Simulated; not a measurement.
# W18S35 defect cell: relaxing the atoms and single point, part 2 of 2

Aim: for W18S35 defect cell, 2 runs in a chain (relaxing the atoms and single point).

unnamed code; DFT PBE, scalar-relativistic, plane waves, PAW, and further levels as typed in the inputs.

## Step 3: Single point: HSE06

It takes the final geometry of step 2.

File input.yaml:

```yaml
crystal:
  lattice:
    - [9.5399999988, 0.0, 0.0]
    - [-4.7699999994, 8.2618823511, 0.0]
    - [0.0, 0.0, 12.5]
  atoms:
    - { symbol: W, position: [0.1111111111, 0.2222222222, 0.25030025] }
    - { symbol: W, position: [0.2182701943, 0.1150631391, 0.7516865103] }
    - { symbol: W, position: [0.1110620114, 0.5554492763, 0.25063143] }
    - { symbol: W, position: [0.2182701943, 0.4365403885, 0.7516865103] }
    - { symbol: W, position: [0.1110620114, 0.8889460685, 0.25063143] }
    - { symbol: W, position: [0.2223948743, 0.7778641038, 0.7471501385] }
    - { symbol: W, position: [0.4443872649, 0.2222713219, 0.25063143] }
    - { symbol: W, position: [0.5554692295, 0.110938459, 0.7471501385] }
    - { symbol: W, position: [0.4443872649, 0.5554492763, 0.25063143] }
    - { symbol: W, position: [0.5526776171, 0.4430054752, 0.7495507322] }
    - { symbol: W, position: [0.4444444444, 0.8888888889, 0.2507443917] }
    - { symbol: W, position: [0.5554692295, 0.7778641038, 0.7471501385] }
    - { symbol: W, position: [0.7778840571, 0.2222713219, 0.25063143] }
    - { symbol: W, position: [0.8967929448, 0.1150631391, 0.7516865103] }
    - { symbol: W, position: [0.7777777778, 0.5555555556, 0.250707057] }
    - { symbol: W, position: [0.8903278581, 0.4430054752, 0.7495507322] }
    - { symbol: W, position: [0.7778840571, 0.8889460685, 0.25063143] }
    - { symbol: W, position: [0.8903278581, 0.7806557162, 0.7495507322] }
    - { symbol: S, position: [0.2222651991, 0.1110681342, 0.1250366722] }
    - { symbol: S, position: [0.1111111111, 0.2222222222, 0.8797240482] }
    - { symbol: S, position: [0.221945781, 0.1113875523, 0.3760671664] }
    - { symbol: S, position: [0.1106699041, 0.5484550936, 0.6242202559] }
    - { symbol: S, position: [0.2222651991, 0.4445303982, 0.1250366722] }
    - { symbol: S, position: [0.113976436, 0.556058358, 0.8743569546] }
    - { symbol: S, position: [0.221945781, 0.4438915621, 0.3760671664] }
    - { symbol: S, position: [0.1106699041, 0.8955481438, 0.6242202559] }
    - { symbol: S, position: [0.2222303016, 0.7777818175, 0.1252112562] }
    - { symbol: S, position: [0.113976436, 0.8912514113, 0.8743569546] }
    - { symbol: S, position: [0.222053077, 0.7776932052, 0.3761096743] }
    - { symbol: S, position: [0.4377851895, 0.2226634292, 0.6242202559] }
    - { symbol: S, position: [0.5555515159, 0.1111030318, 0.1252112562] }
    - { symbol: S, position: [0.442081922, 0.2193568973, 0.8743569546] }
    - { symbol: S, position: [0.5556401282, 0.1112802563, 0.3761096743] }
    - { symbol: S, position: [0.4377851895, 0.5484550936, 0.6242202559] }
    - { symbol: S, position: [0.5556625299, 0.4444979316, 0.125123778] }
    - { symbol: S, position: [0.442081922, 0.556058358, 0.8743569546] }
    - { symbol: S, position: [0.5554575656, 0.4443954495, 0.3761019364] }
    - { symbol: S, position: [0.4444444444, 0.8888888889, 0.6214489837] }
    - { symbol: S, position: [0.5555515159, 0.7777818175, 0.1252112562] }
    - { symbol: S, position: [0.4444444444, 0.8888888889, 0.8717071261] }
    - { symbol: S, position: [0.5556401282, 0.7776932052, 0.3761096743] }
    - { symbol: S, position: [0.7848782397, 0.2226634292, 0.6242202559] }
    - { symbol: S, position: [0.8888029351, 0.1110681342, 0.1250366722] }
    - { symbol: S, position: [0.7772749753, 0.2193568973, 0.8743569546] }
    - { symbol: S, position: [0.8894417713, 0.1113875523, 0.3760671664] }
    - { symbol: S, position: [0.7777777778, 0.5555555556, 0.6250698516] }
    - { symbol: S, position: [0.8888354017, 0.4444979316, 0.125123778] }
    - { symbol: S, position: [0.7777777778, 0.5555555556, 0.8739328552] }
    - { symbol: S, position: [0.8889378839, 0.4443954495, 0.3761019364] }
    - { symbol: S, position: [0.7848782397, 0.8955481438, 0.6242202559] }
    - { symbol: S, position: [0.8888354017, 0.7776708035, 0.125123778] }
    - { symbol: S, position: [0.7772749753, 0.8912514113, 0.8743569546] }
    - { symbol: S, position: [0.8889378839, 0.7778757678, 0.3761019364] }
scf:
  occupations: { method: gaussian, width: 0.02 }
output:
  forces: true
  stress: false
  eigenvalues: true
kpoints:
  mp_grid: { grid: [2, 2, 1] }
hamiltonian:
  xc: hse06
```

Started as:

```bash
$ dft run input.yaml --threads 8 --pin off --max-ram 49152MiB --backend cpu --events-out ev --progress --plain --runs-dir out
```

What it wrote:

```text
Warning: RAYON_NUM_THREADS=8 ignored (pool sized by the plan → 8); use --threads N
Engine: dft, aarch64-unknown-linux-gnu
Pseudopotentials: kind: paw
Pseudopotential: W, paw, valence charge 14, recommended cutoff 420 eV (normal), W.paw
Pseudopotential: S, paw, valence charge 6, recommended cutoff 420 eV (normal), S.paw
Functional definition: HSE06
  parameter a = 0.25
  parameter omega = 0.11/bohr
  exchange = pbe_x - a*pbe_x_sr(omega) + a*exact_x_sr(omega)
  correlation = pbe_c
Crystal: 53 atoms, lattice volume = 985.229 Å³
Basis set: ecut = 420 eV, 19181 PW (Γ), exchange–correlation on 128×128×180 points (8 copies of the dense FFT grid, shifted against one another)
Bands: 284, of which v1, the nominal top of the filled ones, is band 231 counted from 1 (230 counted from 0)
Symmetry: 6 space group operations
Space group: P3m1 (ITA 156), of the structure as read, at distance tolerance 1.0e-4 Å
k-points: 2 of 4
Non-local potential: W, projectors of the file, l = 0: 3, l = 1: 2, l = 2: 2, l = 3: 1
Non-local potential: S, projectors of the file, l = 0: 2, l = 1: 2, l = 2: 2
PAW form: soft (Blöchl's): semilocal exchange-correlation on the pseudo side does not see the compensation charge
PAW frozen core: W, regenerated for the run's functional, and the local potential with it (the file was generated under x = pbe(κ = 0.804, μ = 0.2195149727645171), c = pbe(β = 0.06672455060314922))
PAW frozen core: S, regenerated for the run's functional, and the local potential with it (the file was generated under x = pbe(κ = 0.804, μ = 0.2195149727645171), c = pbe(β = 0.06672455060314922))
PAW one-centre angular grid: W, 590 points (default); XC on 64 Gauss nodes
PAW one-centre angular grid: S, 110 points (default); XC on 64 Gauss nodes
Initial density: superposition of atomic densities (neutral atoms: chi_scale 0, normalization atom), corrected by the library's trained network
Initial wavefunctions: pseudopotential atomic-orbital guess
Functional: x = pbe(κ = 0.804, μ = 0.2195149727645171), c = pbe(β = 0.06672455060314922), warm-up for x = pbe(κ = 0.804, μ = 0.2195149727645171) + 0.25 (exact − pbe) at short range (hse, ω = 0.20786987370883472 Å⁻¹), c = pbe(β = 0.06672455060314922); HSE06 as pw.x's `hse` composes it (authors' and Libxc's form: `xc: wpbeh`)
SCF iter   1: F=—  HF=-218540.072378 eV  |F-HF|=—  |Δ(HF+E_count)|=         —  Δρ=6.31e-3  dr2=3.24e-1  ethr=1.77e-3  ⟨swp⟩=7.5  Hψ=2384  notcnv=0
preconditioner: auto → none  [insulator: Δε(μ)=0.766 eV  Ē_g=8.281 eV  σ=0.020 eV  W_gap=1.00  n_scr=236 (ndim 8)  ℏωp=21.1 eV  f_vac=0.031  D(μ)=0.00/eV (n_scr^D=0)]
SCF iter   2: F=—  HF=-218540.180873 eV  |F-HF|=—  |Δ(HF+E_count)|=   1.08e-1  Δρ=4.99e-3  dr2=8.28e-1  ethr=7.02e-5  ⟨swp⟩=8.5  Hψ=1873  notcnv=0  defer=1
SCF iter   3: F=—  HF=-218540.136112 eV  |F-HF|=—  |Δ(HF+E_count)|=   4.48e-2  Δρ=3.28e-3  dr2=4.94e-1  ethr=7.02e-5  ⟨swp⟩=13.5  Hψ=1790  notcnv=2  defer=1
SCF iter   4: F=—  HF=-218540.104581 eV  |F-HF|=—  |Δ(HF+E_count)|=   3.15e-2  Δρ=2.05e-3  dr2=8.98e-2  ethr=7.02e-5  ⟨swp⟩=7.0  Hψ=1364  notcnv=0
iter 5 solved again at ethr=1.62e-6 eV; its pass at ethr=1.94e-5 eV (dr2=7.49e-3 eV) is discarded
SCF iter   5: F=—  HF=-218540.100934 eV  |F-HF|=—  |Δ(HF+E_count)|=   3.65e-3  Δρ=9.27e-4  dr2=7.43e-3  ethr=1.62e-6  ⟨swp⟩=2.5  Hψ=2433  notcnv=0
SCF iter   6: F=—  HF=-218540.104240 eV  |F-HF|=—  |Δ(HF+E_count)|=   3.31e-3  Δρ=5.60e-4  dr2=5.84e-3  ethr=1.61e-6  ⟨swp⟩=4.0  Hψ=1259  notcnv=0
SCF iter   7: F=—  HF=-218540.104569 eV  |F-HF|=—  |Δ(HF+E_count)|=   3.28e-4  Δρ=3.14e-4  dr2=6.37e-4  ethr=1.26e-6  ⟨swp⟩=3.0  Hψ=1053  notcnv=0
SCF iter   8: F=—  HF=-218540.105106 eV  |F-HF|=—  |Δ(HF+E_count)|=   5.38e-4  Δρ=1.42e-4  dr2=4.31e-4  ethr=1.38e-7  ⟨swp⟩=4.0  Hψ=1287  notcnv=0
SCF iter   9: F=—  HF=-218540.105143 eV  |F-HF|=—  |Δ(HF+E_count)|=   3.62e-5  Δρ=6.04e-5  dr2=7.32e-5  ethr=9.33e-8  ⟨swp⟩=3.0  Hψ=1047  notcnv=0
[... 1 line left out ...]
SCF 1 stopped early in 10 iterations: F = -218540.105149 eV  dr2 = 8.56e-6
Initial density: handed on by an earlier stage of this run
Initial wavefunctions: those handed on with the density
Functional: x = pbe(κ = 0.804, μ = 0.2195149727645171) + 0.25 (exact − pbe) at short range (hse, ω = 0.20786987370883472 Å⁻¹), c = pbe(β = 0.06672455060314922); HSE06 as pw.x's `hse` composes it (authors' and Libxc's form: `xc: wpbeh`)
Exchange kernel: α = 0.2500, screened, ω = 0.2079 Å⁻¹, Wigner–Seitz truncation, v(0) = 1025.2894 eV·Å³, q-mesh 2×2×1, nearest image of the exchange supercell L = 12.50 Å, pair-density grid 45×45×60, without the augmentation charges, whose exchange is taken in its separable form by FFT convolution over the k-point mesh (sized by the pseudopotential files, 60×60×90 at the most), smooth part of the exact exchange by density-matrix convolution
Frozen-core exchange: fock
[... 1 line left out ...]
preconditioner: auto → none  [insulator: Δε(μ)=1.199 eV  Ē_g=9.682 eV  σ=0.020 eV  W_gap=1.00  n_scr=236 (ndim 8)  ℏωp=21.1 eV  f_vac=0.028  D(μ)=0.00/eV (n_scr^D=0)]
[... 8 lines left out ...]
SCF iter  10: F=-218575.866428 eV  HF=-218575.866435 eV  |F-HF|=7.69e-6  |Δ(HF+E_count)|=   1.27e-4  Δρ=3.64e-5  dr2=1.72e-5  ethr=1.29e-8  ⟨swp⟩=4.0  Hψ=1431  notcnv=0
SCF 2 stopped early in 10 iterations: F = -218575.866428 eV  dr2 = 1.72e-5
  Residual-converged pass: ⟨swp⟩=4.0  Hψ=1677  notcnv=0  max |occ|·‖R‖ = 5.6e-6 eV (tolerance 6.7e-6 eV)  dr2=1.71e-5  dr2_onsite=4.27e-7  max |Δocc| = 0.0e0
hybrid outer 1: dexx = +1.439e-1 eV, tail = 2.22e-4 eV
Exchange kernel: α = 0.2500, screened, ω = 0.2079 Å⁻¹, Wigner–Seitz truncation, v(0) = 1025.2894 eV·Å³, q-mesh 2×2×1, nearest image of the exchange supercell L = 12.50 Å, pair-density grid 45×45×60, without the augmentation charges, whose exchange is taken in its separable form by FFT convolution over the k-point mesh (sized by the pseudopotential files, 60×60×90 at the most), smooth part of the exact exchange by density-matrix convolution
Frozen-core exchange: fock
SCF iter   1: F=—  HF=-218575.865942 eV  |F-HF|=—  |Δ(HF+E_count)|=         —  Δρ=5.86e-5  dr2=3.07e-5  ethr=2.41e-7  ⟨swp⟩=5.5  Hψ=1460  notcnv=0
preconditioner: auto → none  [insulator: Δε(μ)=1.214 eV  Ē_g=9.623 eV  σ=0.020 eV  W_gap=1.00  n_scr=236 (ndim 8)  ℏωp=21.1 eV  f_vac=0.029  D(μ)=0.00/eV (n_scr^D=0)]
SCF iter   2: F=—  HF=-218575.865937 eV  |F-HF|=—  |Δ(HF+E_count)|=   5.35e-6  Δρ=2.58e-5  dr2=1.85e-5  ethr=5.76e-9  ⟨swp⟩=3.5  Hψ=1281  notcnv=0
SCF iter   3: F=—  HF=-218575.865936 eV  |F-HF|=—  |Δ(HF+E_count)|=   6.66e-7  Δρ=2.00e-5  dr2=1.69e-5  ethr=3.13e-9  ⟨swp⟩=3.5  Hψ=1243  notcnv=0
SCF iter   4: F=—  HF=-218575.865934 eV  |F-HF|=—  |Δ(HF+E_count)|=   1.67e-6  Δρ=8.14e-6  dr2=3.08e-6  ethr=2.77e-9  ⟨swp⟩=3.0  Hψ=1032  notcnv=0
SCF iter   5: F=—  HF=-218575.865943 eV  |F-HF|=—  |Δ(HF+E_count)|=   8.76e-6  Δρ=8.91e-6  dr2=8.82e-7  ethr=3.64e-10  ⟨swp⟩=5.0  Hψ=1534  notcnv=0
SCF iter   6: F=—  HF=-218575.865943 eV  |F-HF|=—  |Δ(HF+E_count)|=   1.60e-7  Δρ=3.42e-6  dr2=1.94e-7  ethr=1.66e-10  ⟨swp⟩=2.0  Hψ=1037  notcnv=0
SCF iter   7: F=—  HF=-218575.865943 eV  |F-HF|=—  |Δ(HF+E_count)|=   6.47e-7  Δρ=3.07e-6  dr2=1.59e-7  ethr=2.18e-11  ⟨swp⟩=7.5  Hψ=1674  notcnv=0
SCF iter   8: F=—  HF=-218575.865943 eV  |F-HF|=—  |Δ(HF+E_count)|=   2.72e-8  Δρ=1.10e-6  dr2=1.85e-8  ethr=2.18e-11  ⟨swp⟩=3.0  Hψ=1107  notcnv=0
SCF iter   9: F=-218575.865943 eV  HF=-218575.865944 eV  |F-HF|=1.05e-8  |Δ(HF+E_count)|=   4.96e-8  Δρ=9.79e-7  dr2=1.32e-8  ethr=4.29e-12 (applied; sched 2.30e-12)  ⟨swp⟩=7.0  Hψ=1401  notcnv=0
SCF 3 converged in 9 iterations: F = -218575.865943 eV  dr2 = 1.32e-8
  Residual-converged pass: ⟨swp⟩=2.0  Hψ=1020  notcnv=0  max |occ|·‖R‖ = 2.3e-6 eV (tolerance 2.3e-6 eV)  dr2=1.33e-8  dr2_onsite=2.77e-10  max |Δocc| = 0.0e0
hybrid outer 2: dexx = +1.387e-5 eV, tail = 1.01e-7 eV, Δε = 1.69e-3 eV (about 3.82e-5 eV left of the loop's levels), ΔF = 5.87e-3 eV/Å (tail 7.45e-4)
hybrid SCF converged: 2 outer / 19 inner (+10 warm-up), last move |dexx| = 1.39e-5 eV, tail = 1.01e-7 eV
Stability not checked: this state was not tested for a lower state beside it, because the functional holds exact exchange (a hybrid, or Hartree-Fock), whose exchange loop this test does not read (fock_operator; see scf.lower_state_search)
Free energy (F): -218575.865945 eV
Frozen-core exchange: fock
Harris-Foulkes:  -218575.865945 eV  (|F-HF|=1.05e-8)
Internal energy: -218575.865945 eV  (E = F + TS)
E sigma→0 (E₀):  -218575.865945 eV
Fermi energy:    11.307323 eV
--- Per-component energies (eV) ---
  E_band       = -4468.505123
  E_kinetic    = 11825.813103
  E_local      = -32783.095276  (includes V_loc(G=0)·N_el)
  E_nonlocal   = 1013.933451
  E_hartree    = 13005.769169
  E_xc         = -6555.462430
  E_vxc        = -5876.448404  (∫ρ·V_xc dr)
  E_exx        = -1126.032332  (= α·E_x^exact, valence–valence)
  E_paw        = -175677.414078  (= ΣΔE_a)
  E_vpaw       = -2408.181229  (= ΣTr[D̂ρ^β])
  E_aug_tail   = -0.001054  (compensation charges beyond the density's cutoff)
  E_ewald      = -28223.498213
  E_core_change = -55.878285  (= ΣΔE_core)
  E_smearing   = -0.000000  (= −TS)
  E_closure    = 0.000001  (closes the sum)
  Σ components = -218575.865945   (vs F -218575.865945, Δ=0.00e0)
--- Forces (eV/Å), atoms counted from 1 ---
  atom   1  W      0.00000000    -0.00000000     0.00323432
  atom   2  W      0.06060379    -0.03498962     0.18084657
  atom   3  W     -0.00234255     0.00065551    -0.00040221
  atom   4  W      0.00000000     0.06997923     0.18084657
  atom   5  W     -0.00060359    -0.00235646    -0.00040221
  atom   6  W      0.07325661     0.04229472     0.04051014
  atom   7  W      0.00173896     0.00170095    -0.00040221
  atom   8  W      0.00000000    -0.08458944     0.04051014
  atom   9  W      0.00234255     0.00065551    -0.00040221
  atom  10  W      0.00318141     0.00183679    -0.01250797
  atom  11  W      0.00000000    -0.00000000    -0.00264518
  atom  12  W     -0.07325661     0.04229472     0.04051014
  atom  13  W     -0.00173896     0.00170095    -0.00040221
  atom  14  W     -0.06060379    -0.03498962     0.18084657
  atom  15  W      0.00000000    -0.00000000    -0.00502362
  atom  16  W     -0.00318141     0.00183679    -0.01250797
  atom  17  W      0.00060359    -0.00235646    -0.00040221
  atom  18  W      0.00000000    -0.00367357    -0.01250797
  atom  19  S      0.00134912    -0.00077892     0.49049966
  atom  20  S     -0.00000000     0.00000000    -0.51556042
  atom  21  S     -0.00044632     0.00025768    -0.49420649
  atom  22  S     -0.02815682    -0.00456268     0.46592200
  atom  23  S      0.00000000     0.00155783     0.49049966
  atom  24  S      0.00673810    -0.02377951    -0.48043480
  atom  25  S     -0.00000000    -0.00051537    -0.49420649
  atom  26  S     -0.01802981    -0.02210319     0.46592200
  atom  27  S      0.00147497     0.00085158     0.49022778
  atom  28  S     -0.01722462     0.01772512    -0.48043480
  atom  29  S     -0.00027145    -0.00015672    -0.48829007
  atom  30  S      0.01012702     0.02666586     0.46592200
  atom  31  S      0.00000000    -0.00170315     0.49022778
  atom  32  S     -0.02396271     0.00605439    -0.48043480
  atom  33  S     -0.00000000     0.00031344    -0.48829007
  atom  34  S      0.02815682    -0.00456268     0.46592200
  atom  35  S     -0.00205664    -0.00118740     0.49065140
  atom  36  S     -0.00673810    -0.02377951    -0.48043480
  atom  37  S      0.00135045     0.00077968    -0.48993566
  atom  38  S      0.00000000     0.00000000     0.47945325
  atom  39  S     -0.00147497     0.00085158     0.49022778
  atom  40  S     -0.00000000     0.00000000    -0.50535950
  atom  41  S      0.00027145    -0.00015672    -0.48829007
  atom  42  S     -0.01012702     0.02666586     0.46592200
  atom  43  S     -0.00134912    -0.00077892     0.49049966
  atom  44  S      0.02396271     0.00605439    -0.48043480
  atom  45  S      0.00044632     0.00025768    -0.49420649
  atom  46  S      0.00000000     0.00000000     0.47783764
  atom  47  S      0.00205664    -0.00118740     0.49065140
  atom  48  S     -0.00000000     0.00000000    -0.46544318
  atom  49  S     -0.00135045     0.00077968    -0.48993566
  atom  50  S      0.01802981    -0.02210319     0.46592200
  atom  51  S      0.00000000     0.00237480     0.49065140
  atom  52  S      0.01722462     0.01772512    -0.48043480
  atom  53  S     -0.00000000    -0.00155937    -0.48993566
  max |Σ_I F_I| component: 3.89e-4 eV/Å
--- Band table (eV) ---
  k-point 0: bands = ["-67.8265", "-67.8188", "-67.8188", "-67.7713", "-67.7634", "-67.7562", "-67.7547", "-67.7547", "-67.7547", "-67.7547", "-67.7518", "-67.7505", "-67.7505", "-67.7464", "-67.7452", "-67.7112", "-67.7031", "-67.7031", "-30.8253", "-30.8253", "-30.8245", "-30.7972", "-30.7972", "-30.7781", "-30.7735", "-30.7735", "-30.7732", "-30.7728", "-30.7722", "-30.7722", "-30.7596", "-30.7596", "-30.7364", "-30.7364", "-30.7242", "-30.6970", "-30.6820", "-30.6739", "-30.6739", "-30.6584", "-30.6480", "-30.6480", "-30.6095", "-30.6016", "-30.6004", "-30.6004", "-30.6002", "-30.6002", "-30.5980", "-30.5795", "-30.5795", "-30.5712", "-30.5709", "-30.5709", "-30.5707", "-30.5695", "-30.5572", "-30.5347", "-30.5347", "-30.5304", "-30.5304", "-30.5302", "-30.5293", "-30.5287", "-30.5287", "-30.5042", "-30.4810", "-30.4810", "-30.4551", "-30.4551", "-30.4020", "-30.4020", "-6.4497", "-6.2209", "-4.8734", "-4.8734", "-4.8444", "-4.8349", "-4.8349", "-4.7989", "-4.7541", "-4.6927", "-4.6927", "-4.6702", "-4.6630", "-4.6630", "-4.4586", "-4.3467", "-4.1446", "-4.1446", "-4.1042", "-4.0992", "-4.0992", "-4.0239", "-3.9182", "-3.9182", "-3.8816", "-3.8773", "-3.8773", "-3.7627", "-3.7333", "-3.6943", "-3.6943", "-3.6383", "-3.5938", "-3.5938", "-3.5685", "2.4037", "3.2655", "3.3470", "3.3470", "3.3678", "3.4057", "3.4057", "3.4684", "3.5313", "3.5313", "3.6055", "3.6712", "3.6712", "3.6782", "3.6782", "3.7078", "3.8302", "3.8302", "3.9377", "3.9403", "4.1130", "4.1130", "4.5155", "4.5755", "4.5755", "4.5956", "4.5956", "4.6184", "4.7051", "4.7458", "4.7458", "4.8131", "4.8131", "4.8338", "4.9308", "4.9308", "5.0433", "5.1081", "5.1120", "5.1120", "5.1465", "5.1465", "5.2438", "5.2438", "5.2499", "5.2810", "5.2810", "5.4020", "5.5382", "5.5382", "5.5585", "5.6007", "5.6007", "5.9494", "6.1665", "6.1877", "6.1877", "6.2157", "6.5087", "6.5434", "6.5434", "6.5470", "6.5581", "6.5581", "6.5878", "6.6377", "6.6377", "6.6540", "6.6956", "6.7397", "6.7397", "6.7733", "6.7733", "7.1775", "7.1775", "7.3878", "7.4021", "7.4118", "7.4118", "7.4597", "7.5238", "7.5238", "7.6177", "7.6177", "7.8162", "8.0128", "8.0474", "8.0474", "8.0704", "8.0704", "8.0828", "8.0880", "8.0880", "8.1121", "8.1257", "8.1257", "8.1626", "8.1708", "8.1708", "8.1917", "8.1917", "8.2294", "8.2294", "8.2763", "8.4823", "8.5188", "8.5500", "8.5500", "8.5993", "8.5993", "8.6634", "8.7625", "8.8098", "8.8098", "8.8249", "8.8672", "8.8672", "9.4052", "9.8695", "9.9153", "9.9153", "10.0946", "10.0946", "10.7005", "11.9503", "11.9503", "12.3766", "12.3774", "12.4139", "12.4139", "12.9869", "13.0063", "13.0063", "13.0514", "13.0514", "13.1414", "13.1482", "13.2365", "13.2365", "13.2550", "13.2614", "13.2614", "13.3193", "13.4116", "13.4116", "13.4830", "13.4830", "13.5298", "13.6068", "13.6224", "13.6224", "13.6688", "13.6688", "13.7009", "13.7009", "13.7426", "13.7426", "13.7787", "13.8068", "13.8068", "13.8630", "13.8630", "14.1366", "14.1900", "14.1900", "14.2870", "14.2870", "14.4041", "14.7054", "14.7054", "14.8085", "14.8085", "14.8661", "14.8720", "14.8720", "14.8931", "14.9083"]
[... 1 line left out ...]
```

Run time: 4.1 min. Hardware: 8 threads of Arm Neoverse V1, shared host; peak memory 11 GiB.

## Step 4: The runs side by side

What follows sums up all 2 parts.

```
step  level  energy (eV)  gap on the mesh (eV)     time
   2    PBE  -218540.144                  0.72     52 s
   3  HSE06  -218575.866                  1.21  4.1 min
```

Totals of different systems or levels have different zeros; only balanced differences at one level mean anything.

In words: These runs have no spin-orbit coupling; with W it would split and shift bands.
